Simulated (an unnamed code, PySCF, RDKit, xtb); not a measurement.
**Isomers of C3H9OV, a sample narrowed down**

A sample of isomers of C3H9OV is drawn. Aim: find which of them has the lowest free energy at 298.15 K, then its properties. The sample is small against all isomers, and the most stable one of this formula need not be in it. One structure proposed beforehand is put among the starts (marked given), to see whether the search confirms or beats it.

The funnel: GFN2-xTB relaxations, single points with a density functional, relaxations at PBE0-D4/def2-SVP, harmonic vibrations (at GFN2-xTB), and a last energy at a higher level. All values are calculated.

1 further run of the same task is left out (it didn't finish).

**1. Candidates**

Isomers were drawn by moving bonds and hydrogen atoms under normal valences; this is a sample, not all of them. O–O, O–halogen and N–halogen bonds and N–N–N chains are not drawn. That gives 1 candidate.

| label | SMILES | spin |
| --- | --- | --- |
| c327 | [CH3][V]([CH3])([CH3])=[O] | singlet |

Candidates are built by distance geometry, with a force field where one applies, in up to four conformers (letters a to d). 6 more come from a given structure, shaken or with two atoms exchanged.

**2. Cheap relaxation of all starts**

All 8 starts are relaxed the same way. One of them, c531 (given structure with two atoms exchanged), in full:

start.xyz reads:

```xyz
14
c531
C     -1.551300     1.191500     0.027200
C      1.272400     0.039300     1.517000
C      0.302300     0.329900    -0.337400
O      1.275500     1.371400    -1.381600
V      0.100900    -1.546700    -1.300100
H     -2.211100     0.584100     0.654800
H     -1.430600     2.213200     0.529600
H     -2.078200     1.413200    -0.959600
H      1.434700     1.032000     2.082600
H      0.702100    -0.636900     2.192500
H      2.290400    -0.416600     1.370000
H     -0.563600    -2.207000    -0.626700
H      0.965700    -2.001700    -1.494100
H     -0.522100    -1.394900    -2.245500
```

Run with:

```console
$ xtb start.xyz --gfn 2 --opt --uhf 2
```

The log of the run (excerpt; [...] marks lines left out):

```text
* xtb version 6.7.1
[...]
          :  # basis functions                  35          :
[...]
          :  # electrons                        32          :
[...]
          :  Hamiltonian                  GFN2-xTB          :
[...]
          :  net charge                          0          :
          :  unpaired electrons                  2          :
[...]
   *** convergence criteria satisfied after 25 iterations ***
[...]
   *** GEOMETRY OPTIMIZATION CONVERGED AFTER 30 ITERATIONS ***
[...]
   *** convergence criteria satisfied after 3 iterations ***
[...]
         ::                     SUMMARY                     ::
         :::::::::::::::::::::::::::::::::::::::::::::::::::::
         :: total energy             -17.015813195571 Eh    ::
         :: gradient norm              0.000455323084 Eh/a0 ::
         :: HOMO-LUMO gap              0.495996384702 eV    ::
         ::.................................................::
         :: SCC energy               -17.195031029753 Eh    ::
         :: -> isotropic ES            0.029620615627 Eh    ::
         :: -> anisotropic ES         -0.001399337099 Eh    ::
         :: -> anisotropic XC         -0.003226247270 Eh    ::
         :: -> dispersion             -0.008137479812 Eh    ::
         :: repulsion energy           0.179217834182 Eh    ::
         :: add. restraining           0.000000000000 Eh    ::
         :: total charge               0.000000000042 e     ::
         :::::::::::::::::::::::::::::::::::::::::::::::::::::
[...]
        17        0.9999           -0.3257232              -8.8634 (HOMO)
        18        0.0001           -0.3074956              -8.3674 (LUMO)
[...]
          | TOTAL ENERGY              -17.015813195571 Eh   |
          | GRADIENT NORM               0.000455323084 Eh/α |
          | HOMO-LUMO GAP               0.495996384702 eV   |
           -------------------------------------------------
[...]
```

**3. The minima found**

7 of the 8 relaxations converged; the search merged 3 into others by its test of bonds and energy. 4 distinct structures remain:

| label | start | SMILES after | spin | energy (kcal/mol) |
| --- | --- | --- | --- | --- |
| c531 | altered | [CH3][C]1([CH3])[O][VH3]1 ‡ | triplet | 0.0 |
| c592 | altered | [CH3][O][V]([CH3])[CH3] ‡ | singlet | 39.5 |
| c327b | drawn | [CH3][V]([CH3])([CH3])=[O] | singlet | 53.0 |
| c843 | altered | [CH3][V]([CH3])([CH3])=[O] | triplet | 91.9 |

‡ marks the bonded skeleton alone, with all bonds drawn single: no Lewis structure was assigned that passes a check against the bond lengths.

GFN2-xTB has no spin polarisation, so it can't rank spin states and is rough for open shells.

**4. Second filter: single points**

A choice of the minima (the low ones first, few conformers of a pattern, up to a cap) and the lowest that fell apart get a single point at r2SCAN-D4/def2-SVP on the tight-binding geometry, and one at HF/STO-3G for comparison. Some singlets are also tried as triplets at the same geometry (label ending in t). The first, c327b:

input.yaml reads:

```yaml
crystal:
  periodic: [false, false, false]
  atoms:
    - symbol: C
      position_ang: [-2.616247, 2.562598, -0.004688]
    - symbol: C
      position_ang: [-0.952952, -0.382873, 0.232638]
    - symbol: C
      position_ang: [0.389468, 2.185431, -1.526509]
    - symbol: O
      position_ang: [-0.176716, 2.081725, 1.151668]
    - symbol: V
      position_ang: [-0.873506, 1.587472, -0.096151]
    - symbol: H
      position_ang: [-3.168279, 2.229547, -0.896980]
    - symbol: H
      position_ang: [-3.196885, 2.313926, 0.888419]
    - symbol: H
      position_ang: [-2.498453, 3.649475, -0.042127]
    - symbol: H
      position_ang: [-1.538555, -0.642060, 1.119489]
    - symbol: H
      position_ang: [-1.449065, -0.794519, -0.659327]
    - symbol: H
      position_ang: [0.036684, -0.838146, 0.333469]
    - symbol: H
      position_ang: [-0.073961, 1.844010, -2.464603]
    - symbol: H
      position_ang: [0.509774, 3.272068, -1.562639]
    - symbol: H
      position_ang: [1.382506, 1.736154, -1.434804]
basis:
  gaussian: {orbitals: def2-SVP}
total_charge: 0
hamiltonian: {xc: r2scan, dispersion: d4}
scf: {lower_state_search: off}
output: {orbitals: {seedname: orbitals}}
```

Run with:

```console
$ dft run input.yaml --threads 2 --pin off --max-ram 6090MiB --events-out events.jsonl --progress --plain --runs-dir runs
```

The log of the run (excerpt; [...] marks lines left out):

```text
Warning: RAYON_NUM_THREADS=2 ignored (pool sized by the plan → 2); use --threads N
Functional definition: r2SCAN
  name "r2SCAN"
[...]
1521 factors; their error is unknown
[...]
mean field -30982.36473143 eV, -1138.5809032789 hartree, gradient 3.9e-6 eV, S^2 0.000000; 0 other end points of the search recorded, 0 dependent functions left out
reference -30982.36475869 eV, -1138.5809042809 hartree; 29, 29 occupied and 103, 103 virtual orbitals, 1521 factors
Total energy: -30982.43364608 eV, -1138.5834358456 hartree
Checks for a lower state left out: stability, starts, cluster_reference, orbital_swaps, neighbouring_geometries, increment
```

Run time: 5.7 s. Hardware: 2 threads of Intel Xeon at 2.50GHz (Skylake/Cascade Lake), shared host; peak memory 0.19 GiB.

Relative energies in kcal/mol, each column from its lowest structure that stays in one piece:

| label | SMILES | spin | GFN2-xTB | HF/STO-3G | r2SCAN-D4/def2-SVP |
| --- | --- | --- | --- | --- | --- |
| c327b | [CH3][V]([CH3])([CH3])=[O] | singlet | 53.0 | 0.0 | 0.0 |
| c592t | [CH3][O][V]([CH3])[CH3] ‡ | triplet | – | – | 48.1 |
| c843 | [CH3][V]([CH3])([CH3])=[O] | triplet | 91.9 | 85.3 | 55.0 |
| c592 | [CH3][O][V]([CH3])[CH3] ‡ | singlet | 39.5 | 60.1 | 64.3 |
| c531 | [CH3][C]1([CH3])[O][VH3]1 ‡ | triplet | 0.0 | 103.2 | 83.5 |

‡ marks the bonded skeleton alone, with all bonds drawn single: no Lewis structure was assigned that passes a check against the bond lengths.

**5. Third filter: density-functional geometries**

3 candidates are relaxed at PBE0-D4/def2-SVP (chosen among the lowest in one piece, with other spins of them). The first, c327b:

input.yaml reads:

```yaml
crystal:
  periodic: [false, false, false]
  atoms:
    - {symbol: C, position_ang: [-2.616247, 2.562598, -0.004688]}
    - {symbol: C, position_ang: [-0.952952, -0.382873, 0.232638]}
    - {symbol: C, position_ang: [0.389468, 2.185431, -1.526509]}
    - {symbol: O, position_ang: [-0.176716, 2.081725, 1.151668]}
    - {symbol: V, position_ang: [-0.873506, 1.587472, -0.096151]}
    - {symbol: H, position_ang: [-3.168279, 2.229547, -0.896980]}
    - {symbol: H, position_ang: [-3.196885, 2.313926, 0.888419]}
    - {symbol: H, position_ang: [-2.498453, 3.649475, -0.042127]}
    - {symbol: H, position_ang: [-1.538555, -0.642060, 1.119489]}
    - {symbol: H, position_ang: [-1.449065, -0.794519, -0.659327]}
    - {symbol: H, position_ang: [0.036684, -0.838146, 0.333469]}
    - {symbol: H, position_ang: [-0.073961, 1.844010, -2.464603]}
    - {symbol: H, position_ang: [0.509774, 3.272068, -1.562639]}
    - {symbol: H, position_ang: [1.382506, 1.736154, -1.434804]}
basis:
  gaussian:
    orbitals: def2-SVP
hamiltonian:
  xc: pbe0
  dispersion: d4
scf:
  lower_state_search: "off"
relax:
  f_tol: 0.006
```

Run with:

```console
$ dft run input.yaml --threads 2 --pin off --max-ram 6090MiB --events-out events.jsonl --progress --plain --runs-dir runs
```

The log of the run (excerpt; [...] marks lines left out):

```text
Warning: RAYON_NUM_THREADS=2 ignored (pool sized by the plan → 2); use --threads N
[...]
Functional definition: PBE0
  name "PBE0"
[...]
1517 factors; integrals over basis functions are off by at most 3.9e-4 eV
[...]
mean field -30973.26172287 eV, -1138.2463738847 hartree, gradient 4.4e-6 eV, S^2 0.000000; 0 other end points of the search recorded, 0 dependent functions left out
[...]
Atom 10 at     0.034145    -0.797822     0.291095 Å, force     0.000303    -0.000369    -0.000168 eV/Å
Atom 11 at    -0.148515     1.805994    -2.449808 Å, force     0.000037     0.000055    -0.000160 eV/Å
Atom 12 at     0.456207     3.255079    -1.551080 Å, force     0.000066     0.000440    -0.000228 eV/Å
Atom 13 at     1.337891     1.696743    -1.424160 Å, force     0.000319    -0.000362    -0.000146 eV/Å
Dipole moment:    -0.207431    -0.147251    -0.372835 e Å
Checks for a lower state left out: stability, starts, cluster_reference, orbital_swaps, neighbouring_geometries, increment
```

Run time: 67 s. Hardware: 2 threads of Intel Xeon at 2.50GHz (Skylake/Cascade Lake), shared host; peak memory 0.35 GiB.

Energy change by step (eV): 0.0000, -0.1313, -0.1262, -0.1396, -0.1483, -0.1491, -0.1491.

After the run. Bond lengths: C1–V5 1.999 Å, C2–V5 1.999 Å, C3–V5 1.999 Å, O4–V5 1.542 Å, C1–H6 1.104 Å, C1–H7 1.102 Å, C1–H8 1.102 Å, C2–H9 1.102 Å, C2–H10 1.104 Å, C2–H11 1.102 Å, C3–H12 1.104 Å, C3–H13 1.102 Å, C3–H14 1.102 Å. Some angles: C1–V5–C2 111.9°, C1–V5–C3 111.9°, C1–V5–O4 106.9°, C2–V5–C3 111.9°, C2–V5–O4 106.9°, C3–V5–O4 106.9°, V5–C1–H6 108.0°, V5–C1–H7 109.7°, V5–C1–H8 109.6°, V5–C2–H9 109.6°.

**6. The relaxed candidates**

| label | spin | r2SCAN-D4/def2-SVP (kcal/mol) | PBE0-D4/def2-SVP, relaxed (kcal/mol) | time |
| --- | --- | --- | --- | --- |
| c327b | singlet | 0.0 | 0.0 | 67 s |
| c592t | triplet | 48.1 | 8.0 | 6.3 min |
| c843 | triplet | 55.0 | 44.6 | 10 min |

c327b: Bond lengths: C1–V5 1.999 Å, C2–V5 1.999 Å, C3–V5 1.999 Å, O4–V5 1.542 Å, C1–H6 1.104 Å, C1–H7 1.102 Å, C1–H8 1.102 Å, C2–H9 1.102 Å, C2–H10 1.104 Å, C2–H11 1.102 Å, C3–H12 1.104 Å, C3–H13 1.102 Å, C3–H14 1.102 Å. Some angles: C1–V5–C2 111.9°, C1–V5–C3 111.9°, C1–V5–O4 106.9°, C2–V5–C3 111.9°, C2–V5–O4 106.9°, C3–V5–O4 106.9°, V5–C1–H6 108.0°, V5–C1–H7 109.7°, V5–C1–H8 109.6°, V5–C2–H9 109.6°.

c592t: Bond lengths: C1–O4 1.382 Å, C2–V5 2.043 Å, C3–V5 2.043 Å, O4–V5 1.737 Å, C1–H6 1.104 Å, C1–H7 1.104 Å, C1–H8 1.104 Å, C2–H9 1.103 Å, C2–H10 1.106 Å, C2–H11 1.106 Å, C3–H12 1.106 Å, C3–H13 1.106 Å, C3–H14 1.103 Å. Some angles: C1–O4–V5 179.7°, C2–V5–C3 113.2°, C2–V5–O4 123.4°, C3–V5–O4 123.4°, O4–C1–H6 110.7°, O4–C1–H7 111.1°, O4–C1–H8 111.1°, V5–C2–H9 112.4°, V5–C2–H10 109.9°, V5–C2–H11 109.7°.

c843: Bond lengths: C1–V5 2.151 Å, C2–V5 2.163 Å, C3–V5 2.057 Å, O4–V5 1.557 Å, C1–H6 1.092 Å, C1–H7 1.102 Å, C1–H8 1.108 Å, C2–H9 1.093 Å, C2–H10 1.096 Å, C2–H11 1.107 Å, C3–H12 1.105 Å, C3–H13 1.102 Å, C3–H14 1.109 Å. Some angles: C1–V5–C2 66.5°, C1–V5–C3 123.7°, C1–V5–O4 117.6°, C2–V5–C3 108.3°, C2–V5–O4 106.8°, C3–V5–O4 117.2°, V5–C1–H6 136.5°, V5–C1–H7 94.4°, V5–C1–H8 89.2°, V5–C2–H9 124.1°.

**7. Harmonic analysis of the finalists**

The lowest few go on as finalists. In this search the thermal terms come from GFN2-xTB at its own nearest minimum. The first, c327b:

start.xyz reads:

```xyz
14
c327b
C     -2.594122     2.527178    -0.038501
C     -0.967986    -0.349836     0.194523
C      0.342905     2.159218    -1.526481
O     -0.097377     2.139099     1.297553
V     -0.805570     1.635673     0.024183
H     -3.119370     2.175169    -0.943489
H     -3.171701     2.265634     0.862759
H     -2.461922     3.620569    -0.076513
H     -1.560764    -0.597564     1.089888
H     -1.470005    -0.730327    -0.712115
H      0.034145    -0.797822     0.291095
H     -0.148515     1.805994    -2.449808
H      0.456207     3.255079    -1.551080
H      1.337891     1.696743    -1.424160
```

Run with:

```console
$ xtb start.xyz --gfn 2 --ohess tight
```

The log of the run (excerpt; [...] marks lines left out):

```text
[...]
         ::                     SUMMARY                     ::
         :::::::::::::::::::::::::::::::::::::::::::::::::::::
         :: total energy             -16.931352057206 Eh    ::
         :: gradient norm              0.000097205312 Eh/a0 ::
         :: HOMO-LUMO gap              2.444039395425 eV    ::
         ::.................................................::
         :: SCC energy               -17.129503409797 Eh    ::
         :: -> isotropic ES            0.029530026677 Eh    ::
         :: -> anisotropic ES          0.006944876829 Eh    ::
         :: -> anisotropic XC          0.001372914701 Eh    ::
         :: -> dispersion             -0.006863561627 Eh    ::
         :: repulsion energy           0.198151352591 Eh    ::
         :: add. restraining           0.000000000000 Eh    ::
         :: total charge              -0.000000000000 e     ::
         :::::::::::::::::::::::::::::::::::::::::::::::::::::
[...]
          | TOTAL ENERGY              -16.931352057151 Eh   |
          | TOTAL ENTHALPY            -16.815994270465 Eh   |
          | TOTAL FREE ENERGY         -16.860720939055 Eh   |
          | GRADIENT NORM               0.000096939735 Eh/α |
[...]
```

**8. Zero-point energy and free-energy terms**

As xtb prints them, at 298.15 K, with its own treatment of low modes:

| label | SMILES | spin | lowest mode (cm⁻¹) | zero-point (kcal/mol) | G − E (kcal/mol) |
| --- | --- | --- | --- | --- | --- |
| c327b | [CH3][V]([CH3])([CH3])=[O] | singlet | 24 | 65.4 | 44.3 |
| c592t | [CH3][O][V]([CH3])[CH3] ‡ | triplet | 30i | 66.3 | 43.7 |
| c843 | [CH3][V]([CH3])([CH3])[O] ‡ | triplet | 38i | 64.9 | 43.7 |

‡ marks the bonded skeleton alone, with all bonds drawn single: no Lewis structure was assigned that passes a check against the bond lengths.

c592t, c843 keep an imaginary mode, a small one that points to a nearly free motion; the harmonic terms are rough for it.

**9. The final energy**

Each finalist gets a single point at CCSD(T)/def2-SVP.

c327b, CCSD(T)/def2-SVP:

input.yaml reads:

```yaml
crystal:
  periodic: [false, false, false]
  atoms:
    - symbol: C
      position_ang: [-2.594122, 2.527178, -0.038501]
    - symbol: C
      position_ang: [-0.967986, -0.349836, 0.194523]
    - symbol: C
      position_ang: [0.342905, 2.159218, -1.526481]
    - symbol: O
      position_ang: [-0.097377, 2.139099, 1.297553]
    - symbol: V
      position_ang: [-0.805570, 1.635673, 0.024183]
    - symbol: H
      position_ang: [-3.119370, 2.175169, -0.943489]
    - symbol: H
      position_ang: [-3.171701, 2.265634, 0.862759]
    - symbol: H
      position_ang: [-2.461922, 3.620569, -0.076513]
    - symbol: H
      position_ang: [-1.560764, -0.597564, 1.089888]
    - symbol: H
      position_ang: [-1.470005, -0.730327, -0.712115]
    - symbol: H
      position_ang: [0.034145, -0.797822, 0.291095]
    - symbol: H
      position_ang: [-0.148515, 1.805994, -2.449808]
    - symbol: H
      position_ang: [0.456207, 3.255079, -1.551080]
    - symbol: H
      position_ang: [1.337891, 1.696743, -1.424160]
basis:
  gaussian:
    orbitals: def2-SVP
magnetization:
  spin_polarized: false
correlation:
  method: ccsd_t
  frozen_orbitals: {O: 1, C: 1, H: 0, V: 5}
```

Run with:

```console
$ dft run input.yaml --threads 2 --pin off --max-ram 6090MiB --events-out events.jsonl --progress --plain --runs-dir runs
```

The log of the run (excerpt; [...] marks lines left out):

```text
Warning: RAYON_NUM_THREADS=2 ignored (pool sized by the plan → 2); use --threads N
Functional definition: HF
  name "HF"
[...]
1392 factors; integrals over basis functions are off by at most 1.2e-3 eV
[...]
mean field -30916.72195580 eV, -1136.1685757688 hartree, gradient 1.8e-6 eV, S^2 0.000000; 0 other end points of the search recorded, 0 dependent functions left out; unrestricted orbitals would lower it
9 core orbitals not correlated: weight in the atoms' cores, before any rotation towards them, 1.000 or more for the frozen orbitals, at most 0.000 for the correlated occupied ones
reference -30916.72195580 eV, -1136.1685757688 hartree; 20, 20 occupied and 103, 103 virtual orbitals, 1392 factors
second order -30.38765104 eV of doubles, -0.00000000 eV of singles
cycle   1  -26.99772398 eV  change     3.4e0 eV  update   3.8e-1
[...]
cycle  14  -29.79189315 eV  change    3.7e-5 eV  update   1.8e-5
perturbative correction -1.84710712 eV, -0.0678799347 hartree
Total energy: -30948.36095607 eV, -1137.3312875830 hartree
```

Wall time 86 s (2 threads of Intel Xeon at 2.50GHz (Skylake/Cascade Lake), shared host); peak memory 1 GiB.

**10. c327b at MP2/def2-TZVPP**

input.yaml reads:

```yaml
crystal:
  periodic: [false, false, false]
  atoms:
    - {symbol: C, position_ang: [-2.594122, 2.527178, -0.038501]}
    - {symbol: C, position_ang: [-0.967986, -0.349836, 0.194523]}
    - {symbol: C, position_ang: [0.342905, 2.159218, -1.526481]}
    - {symbol: O, position_ang: [-0.097377, 2.139099, 1.297553]}
    - {symbol: V, position_ang: [-0.805570, 1.635673, 0.024183]}
    - {symbol: H, position_ang: [-3.119370, 2.175169, -0.943489]}
    - {symbol: H, position_ang: [-3.171701, 2.265634, 0.862759]}
    - {symbol: H, position_ang: [-2.461922, 3.620569, -0.076513]}
    - {symbol: H, position_ang: [-1.560764, -0.597564, 1.089888]}
    - {symbol: H, position_ang: [-1.470005, -0.730327, -0.712115]}
    - {symbol: H, position_ang: [0.034145, -0.797822, 0.291095]}
    - {symbol: H, position_ang: [-0.148515, 1.805994, -2.449808]}
    - {symbol: H, position_ang: [0.456207, 3.255079, -1.551080]}
    - {symbol: H, position_ang: [1.337891, 1.696743, -1.424160]}
basis:
  gaussian: {orbitals: def2-TZVPP}
correlation: {method: mp2, frozen_orbitals: {O: 1, C: 1, H: 0, V: 5}}
```

Run with:

```console
$ dft run input.yaml --threads 2 --pin off --max-ram 6090MiB --events-out events.jsonl --progress --plain --runs-dir runs
```

The log of the run (excerpt; [...] marks lines left out):

```text
Warning: RAYON_NUM_THREADS=2 ignored (pool sized by the plan → 2); use --threads N
[... 2 set-up lines as earlier in the session ...]
[...]
1898 factors; integrals over basis functions are off by at most 1.2e-3 eV
[...]
mean field -30926.79398361 eV, -1136.5387159638 hartree, gradient 2.8e-6 eV, S^2 0.000000; 0 other end points of the search recorded, 0 dependent functions left out; unrestricted orbitals would lower it
9 core orbitals not correlated: weight in the atoms' cores, before any rotation towards them, 1.000 or more for the frozen orbitals, at most 0.000 for the correlated occupied ones
reference -30926.79398361 eV, -1136.5387159638 hartree; 20, 20 occupied and 285, 285 virtual orbitals, 1898 factors
second order -38.98632600 eV of doubles, -0.00000000 eV of singles
Total energy: -30965.78030961 eV, -1137.9714370185 hartree
```

Wall time 48 s (2 threads of Intel Xeon at 2.50GHz (Skylake/Cascade Lake), shared host); peak memory 1 GiB.

[end of part 1 of 2]
